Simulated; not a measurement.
**Ba2C: one candidate structure**

Where does Ba2C go from the start given, anti-cadmium chloride type (R-3m, No. 166)?

Method: DFT PBE, scalar-relativistic, plane waves, PAW.

3 further runs of the same task are left out: 3 set aside as unsound or not needed.

### Step 1. The structure to begin with

The structure is trigonal, space group R-3m (No. 166). The conventional cell has a = 4.032 Å, b = 4.032 Å, c = 18.268 Å, α = 90.00°, β = 90.00°, γ = 120.00°. Ba (site symmetry 3m) has 3 C at 2.78 Å as nearest neighbours. C (site symmetry -3m) has 6 Ba at 2.78 Å as nearest neighbours.

Structure file:

```xyz
3
Lattice="2.0162 1.1640 6.0894 -2.0162 1.1640 6.0894 0.0000 -2.3281 6.0894" Properties=species:S:1:pos:R:3 pbc="T T T"
Ba    0.0000    0.0000   13.7012
Ba    0.0000    0.0000    4.5671
C     0.0000    0.0000    0.0000
```

This is candidate A: anti-cadmium chloride type (R-3m, No. 166).

### Step 2. Quick check of gap, pressure and forces (candidate A)

File input.yaml:

```yaml
crystal:
  lattice:
    - [2.0161904751, 1.1640481135, 6.0894110022]
    - [-2.0161904751, 1.1640481135, 6.0894110022]
    - [0.0, -2.328096227, 6.0894110022]
  atoms:
    - { symbol: Ba, position: [0.75, 0.75, 0.75] }
    - { symbol: Ba, position: [0.25, 0.25, 0.25] }
    - { symbol: C, position: [0.0, 0.0, 0.0] }
basis:
  ecutwfc: 420
kpoints:
  mp_grid: { grid: [6, 6, 6] }
hamiltonian:
  xc: pbe
scf:
  occupations: { method: gaussian, width: 0.1 }
  lower_state_search: "off"
output:
  forces: true
  stress: true
  eigenvalues: true
```

Run with:

```bash
$ dft run input.yaml --threads 1 --pin off --max-ram 2560MiB --backend cpu --events-out ev --progress --plain --runs-dir out
```

What it wrote, cut to the lines that bear on the results:

```text
[...]
SCF converged after 7 iterations
Free energy (F): -12148.017600 eV
[...]
E sigma→0 (E₀):  -12148.014770 eV
Entropy (-TS):   -0.005659 eV (-1.886 meV/atom)
Fermi energy:    9.639578 eV
[...]
--- Forces (eV/Å), atoms counted from 1 ---
  atom   1  Ba     0.00000000     0.00000000    -0.53972479
  atom   2  Ba     0.00000000    -0.00000000     0.53972479
  atom   3  C      0.00000000    -0.00000000    -0.00000000
[...]
--- Stress (GPa, compression-positive) ---
        3.311361       0.000000      -0.000000
        0.000000       3.311361      -0.000000
       -0.000000       0.000000       2.337191
  P = ⅓ Tr σ = 2.9866 GPa (29.866 kbar)
--- Band table (eV; the first three rows and the last of 32) ---
  k-point 0: bands = ["-17.9388", "-17.6580", "-4.2905", "-2.7649", "-2.7649", "-2.5249", "-2.5249", "-2.3871", "2.1959", "7.7599", "9.0461", "9.0461", "9.4186", "12.0430", "12.0430", "12.9373"]
[...]
```

Wall time 3.4 s (1 thread of Arm Neoverse V1, shared host); peak memory 0.34 GiB.

Read-out: pressure 3.0 GPa, largest force 0.54 eV/Å, gap on this mesh none (metal). With stress or forces this large, a rough relaxation on a coarse mesh goes ahead of the careful one.

### Step 3. Rough relaxation on the coarse mesh (candidate A)

Changes to input.yaml since step 2:

```diff
@@ -22 +22,6 @@
   eigenvalues: true
+relax:
+  adjacent_minimum: "off"
+  f_tol: 0.04
+  max_steps: 70
+  cell: { stress_tol: 0.4 }
```

Run with:

```bash
$ dft run input.yaml --threads 1 --pin off --max-ram 2560MiB --backend cpu --events-out ev --progress --plain --runs-dir out
```

What it wrote:

```text
Warning: RAYON_NUM_THREADS=1 ignored (pool sized by the plan → 1); use --threads N
basis.fft_grid_basis auto: the FFT boxes are laid along the combinations [[1, 0, -1], [0, 1, -1], [0, 0, 1]] of the cell's own vectors, 4.032, 4.032 and 6.519 Å long. The dense box has 27×27×45 points. Along the cell's own vectors, as sized, it would have 45×45×45, 2.78 times as many. Of the 12 symmetry operations that the crystal satisfies within crystal.symmetry.tolerance (time reversal apart; of a slab, those that keep its plane) the dense box along the cell's own vectors carries 12, and the one as laid loses 8 of those. basis.fft_grid_basis: typed keeps the cell's own vectors: state it where this run's energies or levels are differenced outside the engine with another run's, or held beside a run that keeps those vectors.
Engine: dft, aarch64-unknown-linux-gnu
Pseudopotentials: kind: paw
Pseudopotential: Ba, paw, valence charge 10, recommended cutoff 420 eV (normal), Ba.paw
Pseudopotential: C, paw, valence charge 4, recommended cutoff 420 eV (normal), C.paw
Functional definition: PBE
  parameter kappa = 0.804
  parameter beta = 0.06672455060314922
  exchange = pbe_x(kappa = kappa, mu = beta*pi^2/3)
  correlation = pbe_c(beta = beta)
Crystal: 3 atoms, lattice volume = 85.749 Å³
Basis set: ecut = 420 eV, 1677 PW (Γ), FFT grids on a1−a3, a2−a3, a3, exchange–correlation on 54×54×90 points (8 copies of the dense FFT grid, shifted against one another)
Bands: 16, of which v1, the nominal top of the filled ones, is band 12 counted from 1 (11 counted from 0)
Symmetry: 12 space group operations
Space group: R-3m (ITA 166), of the structure as read, at distance tolerance 4.4e-5 Å
k-points: 32 of 216
Non-local potential: Ba, projectors of the file, l = 0: 3, l = 1: 2, l = 2: 2, l = 3: 2
Non-local potential: C, projectors of the file, l = 0: 2, l = 1: 2, l = 2: 1
PAW form: soft (Blöchl's): semilocal exchange-correlation on the pseudo side does not see the compensation charge
PAW one-centre angular grid: Ba, 194 points (default); XC on 64 Gauss nodes
PAW one-centre angular grid: C, 110 points (default); XC on 64 Gauss nodes
Initial density: superposition of atomic densities (neutral atoms: chi_scale 0, normalization atom), corrected by the library's trained network
Initial wavefunctions: pseudopotential atomic-orbital guess
Functional: x = pbe(κ = 0.804, μ = 0.2195149727645171), c = pbe(β = 0.06672455060314922)
SCF iter   1: F=—  HF=-12148.031509 eV  |F-HF|=—  |Δ(HF+E_count)|=         —  Δρ=6.52e-3  dr2=1.36e-1  ethr=1.77e-3  ⟨swp⟩=6.8  Hψ=3106  notcnv=0
preconditioner: auto → none  [insulator: Δε(μ)=0.164 eV  Ē_g=10.417 eV  σ=0.100 eV  W_gap=0.74  n_scr=16 (ndim 8)  ℏωp=17.9 eV  f_vac=0.000  D(μ)=0.62/eV (n_scr^D=2)  ε∞_Penn≈4.0]
SCF iter   2: F=—  HF=-12148.030717 eV  |F-HF|=—  |Δ(HF+E_count)|=   7.91e-4  Δρ=4.36e-3  dr2=9.54e-2  ethr=5.68e-4  ⟨swp⟩=3.4  Hψ=1127  notcnv=0
SCF iter   3: F=—  HF=-12148.017573 eV  |F-HF|=—  |Δ(HF+E_count)|=   1.31e-2  Δρ=1.06e-3  dr2=1.37e-3  ethr=3.98e-4  ⟨swp⟩=2.0  Hψ=681  notcnv=0
SCF iter   4: F=—  HF=-12148.017716 eV  |F-HF|=—  |Δ(HF+E_count)|=   1.43e-4  Δρ=4.39e-4  dr2=3.49e-4  ethr=5.71e-6  ⟨swp⟩=2.0  Hψ=838  notcnv=0
SCF iter   5: F=—  HF=-12148.017604 eV  |F-HF|=—  |Δ(HF+E_count)|=   1.12e-4  Δρ=1.48e-4  dr2=1.96e-5  ethr=1.45e-6  ⟨swp⟩=2.0  Hψ=768  notcnv=0
SCF iter   6: F=—  HF=-12148.017600 eV  |F-HF|=—  |Δ(HF+E_count)|=   3.48e-6  Δρ=3.45e-5  dr2=1.64e-6  ethr=8.16e-8  ⟨swp⟩=2.4  Hψ=831  notcnv=0
SCF iter   7: F=-12148.017600 eV  HF=-12148.017600 eV  |F-HF|=4.13e-8  |Δ(HF+E_count)|=   2.98e-7  Δρ=6.98e-6  dr2=6.44e-8  ethr=4.17e-10  ⟨swp⟩=4.8  Hψ=2834  notcnv=0
SCF 1 converged in 7 iterations: F = -12148.017600 eV  dr2 = 6.44e-8
relax step   1: F+E_penalty+E_count = -12148.01759975 eV  Δ(F+E_penalty+E_count) = +0.000e0 eV  max|allowed force component| = 5.397e-1 eV/Å  Δτ_max = 0.0000 Å  P = +2.987 GPa  Ω = 85.749 Å³  (7 SCF iters, dr2 threshold 1.00e-7 eV, accepted)
Crystal: 3 atoms, lattice volume = 92.898 Å³
Basis set: ecut = 420 eV, 1791 PW (Γ), FFT grids on a1−a3, a2−a3, a3, exchange–correlation on 54×54×90 points (8 copies of the dense FFT grid, shifted against one another)
Initial density: handed on by an earlier stage of this run
Initial wavefunctions: those handed on with the density
SCF iter   1: F=—  HF=-12148.313590 eV  |F-HF|=—  |Δ(HF+E_count)|=         —  Δρ=2.15e-2  dr2=1.56e0  ethr=3.10e-3  ⟨swp⟩=7.2  Hψ=3317  notcnv=0
preconditioner: auto → none  [insulator: Δε(μ)=0.322 eV  Ē_g=10.614 eV  σ=0.100 eV  W_gap=0.62  n_scr=16 (ndim 8)  ℏωp=17.2 eV  f_vac=0.000  D(μ)=0.59/eV (n_scr^D=2)  ε∞_Penn≈3.6]
SCF iter   2: F=—  HF=-12148.221569 eV  |F-HF|=—  |Δ(HF+E_count)|=   9.20e-2  Δρ=1.71e-2  dr2=1.31e0  ethr=3.10e-3  ⟨swp⟩=3.5  Hψ=1297  notcnv=0
SCF iter   3: F=—  HF=-12148.086552 eV  |F-HF|=—  |Δ(HF+E_count)|=   1.35e-1  Δρ=5.42e-3  dr2=5.20e-2  ethr=3.10e-3  ⟨swp⟩=3.5  Hψ=920  notcnv=0
SCF iter   4: F=—  HF=-12148.086343 eV  |F-HF|=—  |Δ(HF+E_count)|=   2.09e-4  Δρ=2.53e-3  dr2=1.95e-2  ethr=2.17e-4  ⟨swp⟩=2.1  Hψ=1061  notcnv=0
SCF iter   5: F=—  HF=-12148.085963 eV  |F-HF|=—  |Δ(HF+E_count)|=   3.80e-4  Δρ=1.76e-3  dr2=1.09e-2  ethr=8.14e-5  ⟨swp⟩=1.0  Hψ=538  notcnv=0
SCF iter   6: F=—  HF=-12148.085239 eV  |F-HF|=—  |Δ(HF+E_count)|=   7.24e-4  Δρ=3.89e-4  dr2=4.72e-4  ethr=4.54e-5  ⟨swp⟩=1.0  Hψ=512  notcnv=0
SCF iter   7: F=—  HF=-12148.085243 eV  |F-HF|=—  |Δ(HF+E_count)|=   3.86e-6  Δρ=1.25e-4  dr2=4.90e-5  ethr=1.97e-6  ⟨swp⟩=1.9  Hψ=668  notcnv=0
SCF iter   8: F=—  HF=-12148.085239 eV  |F-HF|=—  |Δ(HF+E_count)|=   4.79e-6  Δρ=2.39e-5  dr2=2.09e-6  ethr=2.04e-7  ⟨swp⟩=2.0  Hψ=760  notcnv=0
SCF iter   9: F=-12148.085238 eV  HF=-12148.085238 eV  |F-HF|=1.31e-8  |Δ(HF+E_count)|=   1.96e-7  Δρ=2.85e-6  dr2=1.71e-8  ethr=1.25e-9  ⟨swp⟩=5.6  Hψ=3088  notcnv=0
SCF 2 converged in 9 iterations: F = -12148.085238 eV  dr2 = 1.71e-8
relax step   2: F+E_penalty+E_count = -12148.08523833 eV  Δ(F+E_penalty+E_count) = -6.764e-2 eV  max|allowed force component| = 8.936e-1 eV/Å  Δτ_max = 0.1932 Å  P = +4.289 GPa  Ω = 92.898 Å³  energy of the carried Pulay correction = -2.422e-3 eV  (9 SCF iters, dr2 threshold 3.00e-7 eV, accepted)
Crystal: 3 atoms, lattice volume = 95.824 Å³
Basis set: ecut = 420 eV, 1845 PW (Γ), FFT grids on a1−a3, a2−a3, a3, exchange–correlation on 54×54×90 points (8 copies of the dense FFT grid, shifted against one another)
iter 1 solved again at ethr=2.05e-3 eV; its pass at ethr=3.10e-3 eV (dr2=4.93e-1 eV) is discarded
SCF iter   1: F=—  HF=-12148.264134 eV  |F-HF|=—  |Δ(HF+E_count)|=         —  Δρ=1.11e-2  dr2=4.92e-1  ethr=2.05e-3  ⟨swp⟩=1.0  Hψ=4232  notcnv=0
preconditioner: auto → Kerker (q_TF=auto, 2.166 Å⁻¹)  [metal: Δε(μ)=0.031 eV  Ē_g=10.220 eV  σ=0.100 eV  W_gap=0.17  n_scr=16 (ndim 8)  ℏωp=17.0 eV  f_vac=0.000  D(μ)=3.17/eV (n_scr^D=28)]
SCF iter   2: F=—  HF=-12148.222115 eV  |F-HF|=—  |Δ(HF+E_count)|=   4.20e-2  Δρ=3.85e-3  dr2=7.20e-2  ethr=2.05e-3  ⟨swp⟩=1.0  Hψ=514  notcnv=0
SCF iter   3: F=—  HF=-12148.218492 eV  |F-HF|=—  |Δ(HF+E_count)|=   3.62e-3  Δρ=1.61e-3  dr2=3.81e-3  ethr=3.00e-4  ⟨swp⟩=2.0  Hψ=632  notcnv=0
SCF iter   4: F=—  HF=-12148.218797 eV  |F-HF|=—  |Δ(HF+E_count)|=   3.05e-4  Δρ=1.58e-3  dr2=6.77e-3  ethr=1.59e-5  ⟨swp⟩=2.2  Hψ=860  notcnv=0
SCF iter   5: F=—  HF=-12148.218153 eV  |F-HF|=—  |Δ(HF+E_count)|=   6.44e-4  Δρ=1.01e-4  dr2=1.90e-5  ethr=1.59e-5  ⟨swp⟩=2.0  Hψ=631  notcnv=0
SCF iter   6: F=—  HF=-12148.218155 eV  |F-HF|=—  |Δ(HF+E_count)|=   2.17e-6  Δρ=8.02e-5  dr2=1.10e-5  ethr=7.90e-8  ⟨swp⟩=2.2  Hψ=896  notcnv=0
SCF iter   7: F=—  HF=-12148.218153 eV  |F-HF|=—  |Δ(HF+E_count)|=   1.50e-6  Δρ=1.27e-5  dr2=3.37e-7  ethr=4.59e-8  ⟨swp⟩=2.0  Hψ=655  notcnv=0
SCF iter   8: F=-12148.218153 eV  HF=-12148.218153 eV  |F-HF|=9.04e-9  |Δ(HF+E_count)|=   2.92e-8  Δρ=2.98e-6  dr2=2.28e-8  ethr=1.25e-9  ⟨swp⟩=7.8  Hψ=3327  notcnv=0
SCF 3 converged in 8 iterations: F = -12148.218153 eV  dr2 = 2.28e-8
relax step   3: F+E_penalty+E_count = -12148.21815341 eV  Δ(F+E_penalty+E_count) = -1.329e-1 eV  max|allowed force component| = 3.374e-1 eV/Å  Δτ_max = 0.0257 Å  P = +2.417 GPa  Ω = 95.824 Å³  energy of the carried Pulay correction = -3.358e-3 eV  (8 SCF iters, dr2 threshold 3.00e-7 eV, accepted)
[... 12 lines left out ...]
relax step   4: F+E_penalty+E_count = -12148.28313163 eV  Δ(F+E_penalty+E_count) = -6.498e-2 eV  max|allowed force component| = 5.930e-2 eV/Å  Δτ_max = 0.0071 Å  P = +0.827 GPa  Ω = 100.493 Å³  energy of the carried Pulay correction = -4.792e-3 eV  (7 SCF iters, dr2 threshold 3.00e-7 eV, accepted)
[... 12 lines left out ...]
relax step   5: F+E_penalty+E_count = -12148.30890699 eV  Δ(F+E_penalty+E_count) = -2.578e-2 eV  max|allowed force component| = 2.650e-2 eV/Å  Δτ_max = 0.0713 Å  P = -0.039 GPa  Ω = 108.107 Å³  energy of the carried Pulay correction = -6.984e-3 eV  (7 SCF iters, dr2 threshold 3.00e-7 eV, accepted)
[... 11 lines left out ...]
relax step   6: F+E_penalty+E_count = -12148.31144083 eV  Δ(F+E_penalty+E_count) = -2.534e-3 eV  max|allowed force component| = 2.507e-2 eV/Å  Δτ_max = 0.0022 Å  P = -0.166 GPa  Ω = 108.554 Å³  energy of the carried Pulay correction = -7.108e-3 eV  (6 SCF iters, dr2 threshold 3.00e-7 eV, accepted)
[... 12 lines left out ...]
relax step   7: F+E_penalty+E_count = -12148.34244100 eV  Δ(F+E_penalty+E_count) = -3.100e-2 eV  max|allowed force component| = 2.557e-2 eV/Å  Δτ_max = 0.0000 Å  P = +0.137 GPa  Ω = 108.554 Å³  stress off target by 5.79e-1 GPa  SCF on the basis re-selected at this cell (its energy is not comparable with the rows above)  (7 SCF iters)
[... 12 lines left out ...]
relax step   8: F+E_penalty+E_count = -12148.35092080 eV  Δ(F+E_penalty+E_count) = -8.480e-3 eV  max|allowed force component| = 1.554e-2 eV/Å  Δτ_max = 0.0290 Å  P = +0.093 GPa  Ω = 110.788 Å³  energy of the carried Pulay correction = -6.904e-4 eV  (6 SCF iters, dr2 threshold 3.00e-7 eV, accepted)
[... 13 lines left out ...]
relax step   9: F+E_penalty+E_count = -12148.35231932 eV  Δ(F+E_penalty+E_count) = -1.399e-3 eV  max|allowed force component| = 9.977e-3 eV/Å  Δτ_max = 0.0249 Å  P = +0.064 GPa  Ω = 112.842 Å³  energy of the carried Pulay correction = -1.422e-3 eV  (8 SCF iters, accepted)
iter 1 solved again at ethr=2.98e-6 eV; its pass at ethr=3.10e-3 eV (dr2=7.16e-4 eV) is discarded
SCF iter   1: F=—  HF=-12148.354187 eV  |F-HF|=—  |Δ(HF+E_count)|=         —  Δρ=1.04e-4  dr2=5.02e-6  ethr=2.98e-6  ⟨swp⟩=2.1  Hψ=4335  notcnv=0
eigensolver tolerance schedule: the retry pair's looser diagonalisation over-reported the residual by 141.71 of it (diagonalisation noise at 0.16 of the residual, at the tolerance the schedule requests for it); recorded, not acted on — ethr = c·dr2/N_el stays at c = 1.0e-1
preconditioner: auto → Kerker (q_TF=auto, 2.108 Å⁻¹)  [metal: Δε(μ)=0.001 eV  Ē_g=10.212 eV  σ=0.100 eV  W_gap=0.01  n_scr=22 (ndim 8)  ℏωp=15.6 eV  f_vac=0.000  D(μ)=4.86/eV (n_scr^D=36)]
SCF iter   2: F=—  HF=-12148.354204 eV  |F-HF|=—  |Δ(HF+E_count)|=   1.69e-5  Δρ=5.21e-5  dr2=4.04e-7  ethr=2.09e-8  ⟨swp⟩=2.6  Hψ=916  notcnv=0
SCF iter   3: F=—  HF=-12148.354207 eV  |F-HF|=—  |Δ(HF+E_count)|=   3.47e-6  Δρ=1.74e-5  dr2=4.73e-8  ethr=1.68e-9  ⟨swp⟩=2.0  Hψ=792  notcnv=0
iter 4 did not close the SCF: its close was put off for the readings that it lacked (scf_convergence_deferred on its scf_iter line)
SCF iter   4: F=-12148.354208 eV  HF=-12148.354208 eV  |F-HF|=4.55e-10  |Δ(HF+E_count)|=   4.48e-7  Δρ=8.58e-7  dr2=4.26e-10  ethr=1.97e-10  ⟨swp⟩=2.1  Hψ=845  notcnv=0
iter 5 did not close the SCF: its close was put off for the readings that it lacked (scf_convergence_deferred on its scf_iter line)
SCF iter   5: F=-12148.354208 eV  HF=-12148.354208 eV  |F-HF|=3.64e-11  |Δ(HF+E_count)|=  5.53e-10  Δρ=1.68e-7  dr2=1.09e-10  ethr=1.77e-12  ⟨swp⟩=2.1  Hψ=776  notcnv=0
SCF iter   6: F=-12148.354208 eV  HF=-12148.354208 eV  |F-HF|=1.82e-11  |Δ(HF+E_count)|=  1.46e-11  Δρ=6.94e-8  dr2=2.44e-11  ethr=1.00e-12  ⟨swp⟩=2.2  Hψ=1598  notcnv=0
SCF 10 converged in 6 iterations: F = -12148.354208 eV  dr2 = 2.44e-11
relax step  10: F+E_penalty+E_count = -12148.35420767 eV  Δ(F+E_penalty+E_count) = -1.888e-3 eV  max|allowed force component| = 1.011e-2 eV/Å  Δτ_max = 0.0000 Å  P = +0.069 GPa  Ω = 112.842 Å³  stress off target by 9.32e-2 GPa  SCF on the basis re-selected at this cell (its energy is not comparable with the rows above)  (6 SCF iters)
basis re-selected at this cell: Δ(F+E_penalty+E_count) = -1.888e-3 eV, ΔP = +0.005 GPa vs the last step (what re-selecting the basis moved, of the pressure what is left beyond the Pulay correction that the steps carried, after the strain that the cell walked since its last selection, with what the two solves' SCF thresholds leave and, on support functions, any second-order correction that the steps lacked; it is no measure of the basis error at this ecutwfc). This SCF's stress stands 9.32e-2 GPa from its target on what of the cell is left free (relax.cell.stress_tol is 4.00e-1 GPa) and its largest allowed force component is 1.01e-2 eV/Å (relax.f_tol is 4.00e-2 eV/Å): within both
SCF converged after 6 iterations
Free energy (F): -12148.354208 eV
Harris-Foulkes:  -12148.354208 eV  (|F-HF|=1.82e-11)
Internal energy: -12148.329871 eV  (E = F + TS)
E sigma→0 (E₀):  -12148.342040 eV
Entropy (-TS):   -0.024336 eV (-8.112 meV/atom)
Fermi energy:    6.747555 eV
--- Per-component energies (eV) ---
  E_band       = -118.356838
  E_kinetic    = 420.871189
  E_local      = -1026.747104  (includes V_loc(G=0)·N_el)
  E_nonlocal   = 142.103376
  E_hartree    = 375.903243
  E_xc         = -382.968567
  E_vxc        = -329.335778  (∫ρ·V_xc dr)
  E_paw        = -10550.168868  (= ΣΔE_a)
  E_vpaw       = -77.054879  (= ΣTr[D̂ρ^β])
  E_aug_tail   = 0.000001  (compensation charges beyond the density's cutoff)
  E_ewald      = -1127.323141
  E_smearing   = -0.024336  (= −TS)
  E_closure    = 0.000000  (closes the sum)
  Σ components = -12148.354208   (vs F -12148.354208, Δ=0.00e0)
--- Forces (eV/Å), atoms counted from 1 ---
  atom   1  Ba     0.00000000    -0.00000000     0.01011350
  atom   2  Ba    -0.00000000    -0.00000000    -0.01011350
  atom   3  C      0.00000000     0.00000000     0.00000000
  max |Σ_I F_I| component: 1.73e-18 eV/Å
--- Stress (GPa, compression-positive) ---
        0.056568       0.000000      -0.000000
        0.000000       0.056568      -0.000000
       -0.000000      -0.000000       0.093198
  P = ⅓ Tr σ = 0.0688 GPa (0.688 kbar)
--- Band table (eV; the first three rows and the last of 32) ---
  k-point 0: bands = ["-20.7421", "-20.6129", "-6.6619", "-5.6734", "-5.6734", "-5.6182", "-5.5612", "-5.5612", "-0.5721", "5.1191", "5.8242", "6.2683", "6.2683", "9.2767", "9.6531", "9.6531"]
  k-point 1: bands = ["-20.7165", "-20.6028", "-6.6075", "-5.9303", "-5.7475", "-5.7452", "-5.5991", "-5.5789", "-0.4736", "5.4565", "5.5967", "6.4019", "6.8858", "8.7291", "9.4047", "9.6264"]
  k-point 2: bands = ["-20.6601", "-20.5870", "-6.6043", "-6.3021", "-5.9606", "-5.8674", "-5.6637", "-5.6308", "-0.4284", "5.6047", "6.4945", "6.5846", "7.0470", "8.0280", "8.8137", "10.0503"]
  k-point 31: bands = ["-20.7381", "-20.6171", "-6.5862", "-5.7245", "-5.6687", "-5.6687", "-5.5662", "-5.5662", "-0.5152", "4.8557", "6.2830", "6.2830", "6.6137", "8.1174", "9.7570", "9.7570"]
--- Relaxed structure (8 steps of the walk, 8 accepted, 2 SCFs on fresh bases) ---
  F+E_penalty+E_count = -12148.35420767 eV   max|allowed force component| = 1.011e-2 eV/Å   (the final SCF, on the basis selected at the relaxed cell)
  cell:  # Å, volume = 112.8424 Å³
    - [2.0845906935915437, 1.203538998095266, 7.496183949294826]
    - [-2.0845906935915437, 1.203538998095266, 7.496183949294826]
    - [8.494726554273985e-33, -2.407077996190533, 7.496183949294826]
  atoms:
    - { symbol: Ba, position: [0.7334574031273916, 0.7334574031273916, 0.7334574031273917] }
    - { symbol: Ba, position: [0.2665425968726084, 0.2665425968726084, 0.2665425968726084] }
    - { symbol: C, position: [5.06445179191684e-19, 5.064451791916839e-19, 5.064451791916837e-19] }
```

Run time: 41 s. Hardware: 1 thread of Arm Neoverse V1, shared host; peak memory 0.38 GiB.

Relaxation path:

| step | energy from step 1 (eV/cell) | largest force component (eV/Å) | pressure (GPa) | volume (Å³) |
| --- | --- | --- | --- | --- |
| 1 | 0.0000 | 0.5397 | 2.99 | 85.75 |
| 2 | -0.0676 | 0.8936 | 4.29 | 92.90 |
| 3 | -0.2006 | 0.3374 | 2.42 | 95.82 |
| 4 | -0.2655 | 0.0593 | 0.83 | 100.49 |
| 5 | -0.2913 | 0.0265 | -0.04 | 108.11 |
| 6 | -0.2938 | 0.0251 | -0.17 | 108.55 |
| 7 | -0.3248 | 0.0256 | 0.14 | 108.55 |
| 8 | -0.3333 | 0.0155 | 0.09 | 110.79 |
| 9 | -0.3347 | 0.0100 | 0.06 | 112.84 |
| 10 | -0.3366 | 0.0101 | 0.07 | 112.84 |

Step 1 is the start. Steps 7, 10 each repeat the geometry before them on a plane-wave basis chosen anew, so the energy can jump there without any move.

Lengths and angles in the start's conventional setting:

|  | before | after | change |
| --- | --- | --- | --- |
| a (Å) | 4.032 | 4.169 | +3.4 % |
| b (Å) | 4.032 | 4.169 | +3.4 % |
| c (Å) | 18.268 | 22.489 | +23.1 % |
| volume (Å³/atom) | 28.58 | 37.61 | +31.6 % |
| shortest distance (Å) | 2.782 | 2.837 | +2.0 % |
| space group (0.01 Å) | R-3m | R-3m | same |

The run keeps the 12 symmetry operations of the start, so it could not have lowered the symmetry.

(Continued in part 2 of 3.)
